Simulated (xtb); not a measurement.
# C2H6GeO (SMILES C[CH2][Ge][OH]) at GFN2-xTB

Aim: the electronic atomisation energy of C2H6GeO at GFN2-xTB, from 5 runs. 

The calculation is run with xtb 6.7.1.

7 further runs of the same task are left out: 7 set aside as unsound or not needed.

## (1) The system as given

C2H6GeO: 10 atoms, total charge 0, spin state singlet. SMILES: `C[CH2][Ge][OH]`. The coordinates come from a PBE0-D4/def2-TZVP relaxation. This is one conformer, not always the lowest.

Bond lengths: C1–C2 1.519 Å, C2–Ge3 2.014 Å, Ge3–O4 1.789 Å, C1–H5 1.095 Å, C1–H6 1.094 Å, C1–H7 1.095 Å, C2–H8 1.099 Å, C2–H9 1.099 Å, O4–H10 0.963 Å. Some angles: C1–C2–Ge3 118.5°, C2–Ge3–O4 99.7°, C1–C2–H8 111.0°, C1–C2–H9 111.0°, Ge3–C2–H8 105.3°, Ge3–C2–H9 105.3°, C2–C1–H5 111.8°, C2–C1–H6 112.3°, C2–C1–H7 111.7°, Ge3–O4–H10 114.7°.

## (2) Energy and forces at GFN2-xTB

File start.xyz:

```xyz
10

C     -0.82470     0.53150     0.01860
C     -0.02870    -0.49380     0.80690
Ge     1.71750    -1.14870     0.04540
O      1.75320    -0.21140    -1.47810
H     -1.11090     0.15210    -0.96770
H     -1.75200     0.81460     0.52470
H     -0.25730     1.45550    -0.13350
H     -0.62350    -1.39940     0.98950
H      0.21510    -0.11770     1.81000
H      0.99440     0.36600    -1.61270
```

The run is started by

```sh
$ xtb start.xyz --grad --chrg 0 --parallel 1 | tee out.txt
```

The program printed:

```text
* xtb version 6.7.1
[...]
          :  # basis functions                  28          :
[...]
          :  # electrons                        24          :
[...]
          :  Hamiltonian                  GFN2-xTB          :
[...]
          :  net charge                          0          :
          :  unpaired electrons                  0          :
[...]
   *** convergence criteria satisfied after 12 iterations ***
[...]
         ::                     SUMMARY                     ::
         :::::::::::::::::::::::::::::::::::::::::::::::::::::
         :: total energy             -13.366065829865 Eh    ::
         :: gradient norm              0.025023059735 Eh/a0 ::
         :: HOMO-LUMO gap              3.358534005693 eV    ::
         ::.................................................::
         :: SCC energy               -13.485243391694 Eh    ::
         :: -> isotropic ES            0.016312647692 Eh    ::
         :: -> anisotropic ES          0.002011391287 Eh    ::
         :: -> anisotropic XC          0.003812503806 Eh    ::
         :: -> dispersion             -0.005230292215 Eh    ::
         :: repulsion energy           0.119177561829 Eh    ::
         :: add. restraining           0.000000000000 Eh    ::
         :: total charge              -0.000000000000 e     ::
         :::::::::::::::::::::::::::::::::::::::::::::::::::::
[...]
        12        2.0000           -0.3598238              -9.7913 (HOMO)
        13                         -0.2364000              -6.4328 (LUMO)
[...]
     #   Z          covCN         q      C6AA      α(0)
     1   6 C        3.752    -0.090    22.272     6.730
     2   6 C        3.700    -0.153    23.637     6.953
     3  32 Ge       1.663     0.308   249.330    33.025
     4   8 O        1.583    -0.494    22.815     6.446
     5   1 H        0.924     0.026     2.648     2.545
     6   1 H        0.924     0.025     2.662     2.552
     7   1 H        0.924     0.026     2.647     2.544
     8   1 H        0.923     0.022     2.709     2.574
     9   1 H        0.923     0.022     2.710     2.574
    10   1 H        0.808     0.310     0.692     1.306
[...]
molecular dipole:
                 x           y           z       tot (Debye)
 q only:       -0.074      -0.149       0.312
   full:       -0.532       0.069       0.438       1.760
molecular quadrupole (traceless):
[...]
          | TOTAL ENERGY              -13.366065829865 Eh   |
          | GRADIENT NORM               0.025023059735 Eh/α |
          | HOMO-LUMO GAP               3.358534005693 eV   |
           -------------------------------------------------
[...]
```

Standard error:

```text
normal termination of xtb
```

Run time: 0.03 s. Hardware: 1 thread of Intel Xeon 6975P-C (Granite Rapids), shared host.

## (3) The C atom: the energy at GFN2-xTB

File .CHRG:

```
0
```

File .UHF:

```
2
```

File struc.xyz:

```xyz
1
start
C      0.00000000     0.00000000     0.00000000
```

Run the same way, it converges to -1.79330 Eh (log not shown).

## (4) The Ge atom: the energy at GFN2-xTB

File input.inp:

```
$chrg 0
$spin 2
$end
```

File start.xyz:

```xyz
1

Ge     0.00000000     0.00000000     0.00000000
```

Run the same way, it converges to -1.80809 Eh (log not shown).

## (5) The H atom: the energy at GFN2-xTB

File input.xyz:

```xyz
1

H      0.000000     0.000000     0.000000
```

Run the same way, it converges to -0.39348 Eh (log not shown).

## (6) The O atom: a single-point energy at GFN2-xTB

File coord:

```
$coord
      0.000000000000      0.000000000000      0.000000000000  o
$end
```

Run the same way, it converges to -3.76761 Eh (log not shown).

## (7) Summary of results

At GFN2-xTB:

| quantity | value |
| --- | --- |
| molecule: total energy | -13.36607 Eh |
| molecule: dipole moment | 1.76 D |
| molecule: HOMO energy | -9.79 eV |
| molecule: LUMO energy | -6.43 eV |
| molecule: HOMO–LUMO gap | 3.36 eV |
| molecule: dispersion energy | -13.73 kJ/mol |
| molecule: largest force on an atom | 0.921 eV/Å |
| molecule: mean polarisability (D4 model) | 67.2 bohr³ |
| C atom: total energy | -1.79330 Eh |
| C atom: dipole moment | 0.00 D |
| C atom: HOMO energy (partly filled) | -12.88 eV |
| C atom: LUMO energy | -12.88 eV |
| C atom: mean polarisability (D4 model) | 12.3 bohr³ |
| Ge atom: total energy | -1.80809 Eh |
| Ge atom: dipole moment | 0.00 D |
| Ge atom: HOMO energy (partly filled) | -6.11 eV |
| Ge atom: LUMO energy | -6.11 eV |
| Ge atom: mean polarisability (D4 model) | 41.6 bohr³ |
| H atom: total energy | -0.39348 Eh |
| H atom: dipole moment | 0.00 D |
| H atom: HOMO energy (partly filled) | -10.71 eV |
| H atom: mean polarisability (D4 model) | 5.0 bohr³ |
| O atom: total energy | -3.76761 Eh |
| O atom: dipole moment | 0.00 D |
| O atom: HOMO energy (partly filled) | -15.50 eV |
| O atom: mean polarisability (D4 model) | 5.2 bohr³ |
| electronic atomisation energy | 50.147 eV |

**Reading.** The method runs without spin polarisation, so open shells lack the exchange term that lowers high spin: such energies come out too high. The largest force (molecule) is 0.92 eV/Å: the shape isn't a stationary point for this species at this level. Taking the molecule apart into free atoms costs 50.15 eV (1156 kcal/mol), before zero-point energy and without spin-orbit coupling. Tight-binding and semi-empirical models aren't fitted to free atoms, so this value can be far from the true one. Mulliken charges (molecule) run from -0.49 on O4 to +0.31 on H10.
